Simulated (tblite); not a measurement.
# CH5FOSi (SMILES FCO[SiH3]) at GFN2-xTB

Wanted: a structure relaxation of CH5FOSi. 

The calculation is run with tblite 0.8.0.

33 further runs of the same task are left out: 33 set aside as unsound or not needed.

**1. The molecule**

CH5FOSi: 9 atoms, total charge 0, spin state singlet. As SMILES, `FCO[SiH3]`. Geometry: relaxed at GFN2-xTB. This is one conformer, not always the lowest. The run starts from this shape.

Bond lengths: F1–C2 1.372 Å, C2–O3 1.352 Å, O3–Si4 1.641 Å, C2–H5 1.099 Å, C2–H6 1.101 Å, Si4–H7 1.466 Å, Si4–H8 1.452 Å, Si4–H9 1.460 Å. Some angles: F1–C2–O3 111.6°, C2–O3–Si4 128.6°, F1–C2–H5 106.6°, F1–C2–H6 105.8°, O3–C2–H5 109.6°, O3–C2–H6 112.3°, O3–Si4–H7 109.7°, O3–Si4–H8 97.6°, O3–Si4–H9 110.9°, H5–C2–H6 110.7°.

**2. A geometry optimisation at GFN2-xTB**

File input.xyz:

```xyz
9

F     -1.493640     0.827610     0.921320
C     -0.581680     1.209970    -0.029110
O     -0.082090     0.145150    -0.696610
Si     0.627550    -1.203530    -0.086810
H     -1.114750     1.867320    -0.729780
H      0.199100     1.768040     0.511480
H      1.815850    -0.829390     0.686330
H      0.927170    -1.850950    -1.351740
H     -0.297520    -1.934230     0.774930
```

File calc.py:

```python
import json
import numpy as np
from tblite.interface import Calculator
from tblite.interface import symbols_to_numbers
from scipy.optimize import minimize

symbols = list(map(str, np.loadtxt("input.xyz", skiprows=2, usecols=0, dtype=str, ndmin=1)))
numbers = np.array(symbols_to_numbers(symbols))
positions = np.loadtxt("input.xyz", skiprows=2, usecols=(1, 2, 3), ndmin=2) / 0.52917721

calc = Calculator("GFN2-xTB", numbers, positions, charge=0, uhf=0)
calc.set("verbosity", 0)
calc.set("accuracy", 0.01)
last, frames, energies, grads = [None], [], [], []

def fun(x):
    calc.update(x.reshape(-1, 3))
    last[0] = calc.singlepoint(last[0])
    return float(last[0].get('energy')), last[0].get('gradient').ravel()

def show(x):
    e, g = fun(x)
    frames.append(x.reshape(-1, 3).tolist())
    energies.append(e)
    grads.append(g.reshape(-1, 3).tolist())
    print(f"{len(energies) - 1:4d} {e:16.9f} {np.abs(g).max():12.3e} {np.linalg.norm(g):12.3e}")

print("step      energy/Eh       max grad     grad norm")
show(positions.ravel())
opt = minimize(fun, positions.ravel(), jac=True, method="BFGS", callback=show, options={"gtol": 3e-05, "maxiter": 500})
print("converged:", opt.success, "-", opt.message)
fun(opt.x)
result = last[0]
final = opt.x.reshape(-1, 3)
print("final geometry (angstrom)")
for s, p in zip(symbols, final * 0.529177210903):
    print(f"{s:<2} {p[0]:12.6f} {p[1]:12.6f} {p[2]:12.6f}")
print(f"E(total): {result.get('energy'):.8f} Eh")
eps = np.atleast_2d(result.get("orbital-energies")) * 27.211386
occ = np.atleast_2d(result.get("orbital-occupations"))
filled = occ.sum(axis=0) if eps.shape[0] == 1 else occ[0]
homo = np.nonzero(filled > 0.5)[0].max()
print("  MO   occupation   energy/eV")
for i in range(max(0, homo - 4), min(eps.shape[1], homo + 5)):
    print(f"{i + 1:4d} {filled[i]:10.4f} {eps[0, i]:12.4f}")
mu = result.get("dipole") * 2.541746
print(f"Dipole moment: {np.linalg.norm(mu):.4f} D, components " + " ".join(f"{c:.4f}" for c in mu))
q = result.get("charges")
print("Charges:", " ".join(f"{s}{i + 1}={c:+.4f}" for i, (s, c) in enumerate(zip(symbols, q))))
out = {k: np.asarray(result.get(k)).tolist() for k in ("energy", "gradient", "charges", "dipole", "orbital-energies", "orbital-occupations")}
out.update(symbols=symbols, positions=(positions * 0.529177210903).tolist(), final=final.tolist(), frames=frames, step_energies=energies, grads=grads, success=bool(opt.success))
json.dump(out, open("results.json", "w"))
```

The run is started by

```bash
$ python calc.py
```

Standard output:

```text
step      energy/Eh       max grad     grad norm
   0    -15.272297735    2.053e-04    5.023e-04
   1    -15.272297920    9.223e-05    2.495e-04
   2    -15.272297996    7.120e-05    1.433e-04
   3    -15.272298021    6.901e-05    1.510e-04
   4    -15.272298067    5.777e-05    1.570e-04
   5    -15.272298142    6.483e-05    1.632e-04
   6    -15.272298223    9.430e-05    1.866e-04
   7    -15.272298264    8.688e-05    1.878e-04
   8    -15.272298335    7.860e-05    1.937e-04
   9    -15.272298448    1.008e-04    2.321e-04
  10    -15.272298600    1.428e-04    3.113e-04
  11    -15.272298736    1.611e-04    3.333e-04
  12    -15.272298939    1.996e-04    3.235e-04
  13    -15.272299146    1.787e-04    3.329e-04
  14    -15.272299374    1.517e-04    3.894e-04
  15    -15.272299697    1.901e-04    4.764e-04
  16    -15.272300121    2.298e-04    5.336e-04
  17    -15.272300620    2.166e-04    5.258e-04
  18    -15.272301110    2.171e-04    4.963e-04
  19    -15.272301578    1.868e-04    5.113e-04
  20    -15.272302084    2.042e-04    5.548e-04
  21    -15.272302675    2.065e-04    5.670e-04
  22    -15.272303247    2.220e-04    5.015e-04
  23    -15.272303646    1.649e-04    4.059e-04
  24    -15.272303911    1.662e-04    3.565e-04
  25    -15.272304137    1.476e-04    3.584e-04
  26    -15.272304392    1.479e-04    3.910e-04
  27    -15.272304731    1.901e-04    4.332e-04
  28    -15.272305094    1.716e-04    4.299e-04
  29    -15.272305396    1.361e-04    3.604e-04
  30    -15.272305598    9.628e-05    2.784e-04
  31    -15.272305720    8.015e-05    2.195e-04
  32    -15.272305794    5.385e-05    1.656e-04
  33    -15.272305834    6.166e-05    1.177e-04
  34    -15.272305855    5.269e-05    9.970e-05
  35    -15.272305873    4.067e-05    1.067e-04
  36    -15.272305899    5.277e-05    1.289e-04
  37    -15.272305935    6.050e-05    1.464e-04
  38    -15.272305974    6.114e-05    1.448e-04
  39    -15.272306010    5.788e-05    1.405e-04
  40    -15.272306048    6.163e-05    1.515e-04
  41    -15.272306095    8.838e-05    1.659e-04
  42    -15.272306142    8.716e-05    1.518e-04
  43    -15.272306175    5.916e-05    1.124e-04
  44    -15.272306194    4.653e-05    9.601e-05
  45    -15.272306211    4.691e-05    1.078e-04
  46    -15.272306237    5.610e-05    1.308e-04
  47    -15.272306269    5.950e-05    1.297e-04
  48    -15.272306292    3.593e-05    8.315e-05
  49    -15.272306300    1.482e-05    4.084e-05
converged: True - Optimization terminated successfully.
final geometry (angstrom)
F     -1.453495     0.829987     0.953921
C     -0.578766     1.212286    -0.031303
O     -0.079118     0.146652    -0.697424
Si     0.623294    -1.205582    -0.086229
H     -1.145891     1.847847    -0.724860
H      0.208399     1.793008     0.475166
H      1.794762    -0.838266     0.714915
H      0.950044    -1.839782    -1.351486
H     -0.319239    -1.946160     0.747311
E(total): -15.27230630 Eh
  MO   occupation   energy/eV
   9     2.0000     -13.3946
  10     2.0000     -13.1759
  11     2.0000     -12.2916
  12     2.0000     -11.7346
  13     2.0000     -11.5979
  14     0.0000      -5.0876
  15     0.0000      -4.7885
  16     0.0000      -4.6315
  17     0.0000      -1.3733
Dipole moment: 1.4796 D, components 1.2782 0.5989 -0.4435
Charges: F1=-0.2547 C2=+0.2560 O3=-0.3775 Si4=+0.5155 H5=+0.0544 H6=+0.0345 H7=-0.0847 H8=-0.0745 H9=-0.0690
```

It took 0.75 s on 1 thread of Intel Xeon at 2.70GHz, shared host.

Steps, from the record of the run:

```
step  energy from the first frame kept (eV)  largest force (eV/Å)
   0                                 0.0000                0.0147
   2                                 0.0000                0.0040
   4                                 0.0000                0.0036
   6                                 0.0000                0.0049
   8                                 0.0000                0.0061
  10                                 0.0000                0.0088
  12                                 0.0000                0.0104
  14                                 0.0000                0.0098
  16                                -0.0001                0.0161
  18                                -0.0001                0.0142
  20                                -0.0001                0.0140
  22                                -0.0001                0.0129
  24                                -0.0002                0.0096
  26                                -0.0002                0.0097
  28                                -0.0002                0.0103
  30                                -0.0002                0.0066
  32                                -0.0002                0.0040
  34                                -0.0002                0.0027
  36                                -0.0002                0.0031
  38                                -0.0002                0.0040
  40                                -0.0002                0.0038
  42                                -0.0002                0.0049
  44                                -0.0002                0.0030
  46                                -0.0002                0.0043
  48                                -0.0002                0.0027
  49                                -0.0002                0.0010
```

After the run. Bond lengths: F1–C2 1.372 Å, C2–O3 1.352 Å, O3–Si4 1.642 Å, C2–H5 1.098 Å, C2–H6 1.102 Å, Si4–H7 1.466 Å, Si4–H8 1.453 Å, Si4–H9 1.460 Å. Some angles: F1–C2–O3 111.7°, C2–O3–Si4 128.6°, F1–C2–H5 106.6°, F1–C2–H6 105.8°, O3–C2–H5 109.6°, O3–C2–H6 112.2°, O3–Si4–H7 109.8°, O3–Si4–H8 97.6°, O3–Si4–H9 110.7°, H5–C2–H6 110.7°.

**3. Outcome**

At GFN2-xTB:

| quantity | value |
| --- | --- |
| total energy at the end | -15.27231 Eh |
| dipole moment | 1.48 D |
| HOMO energy | -11.60 eV |
| LUMO energy | -5.09 eV |
| HOMO–LUMO gap | 6.51 eV |

What this shows: At the final geometry: Bond lengths: F1–C2 1.372 Å, C2–O3 1.352 Å, O3–Si4 1.642 Å, C2–H5 1.098 Å, C2–H6 1.102 Å, Si4–H7 1.466 Å, Si4–H8 1.453 Å, Si4–H9 1.460 Å. Some angles: F1–C2–O3 111.7°, C2–O3–Si4 128.6°, F1–C2–H5 106.6°, F1–C2–H6 105.8°, O3–C2–H5 109.6°, O3–C2–H6 112.2°, O3–Si4–H7 109.8°, O3–Si4–H8 97.6°, O3–Si4–H9 110.7°, H5–C2–H6 110.7°. The optimisation took 49 steps and changed the energy by -0.000 eV.
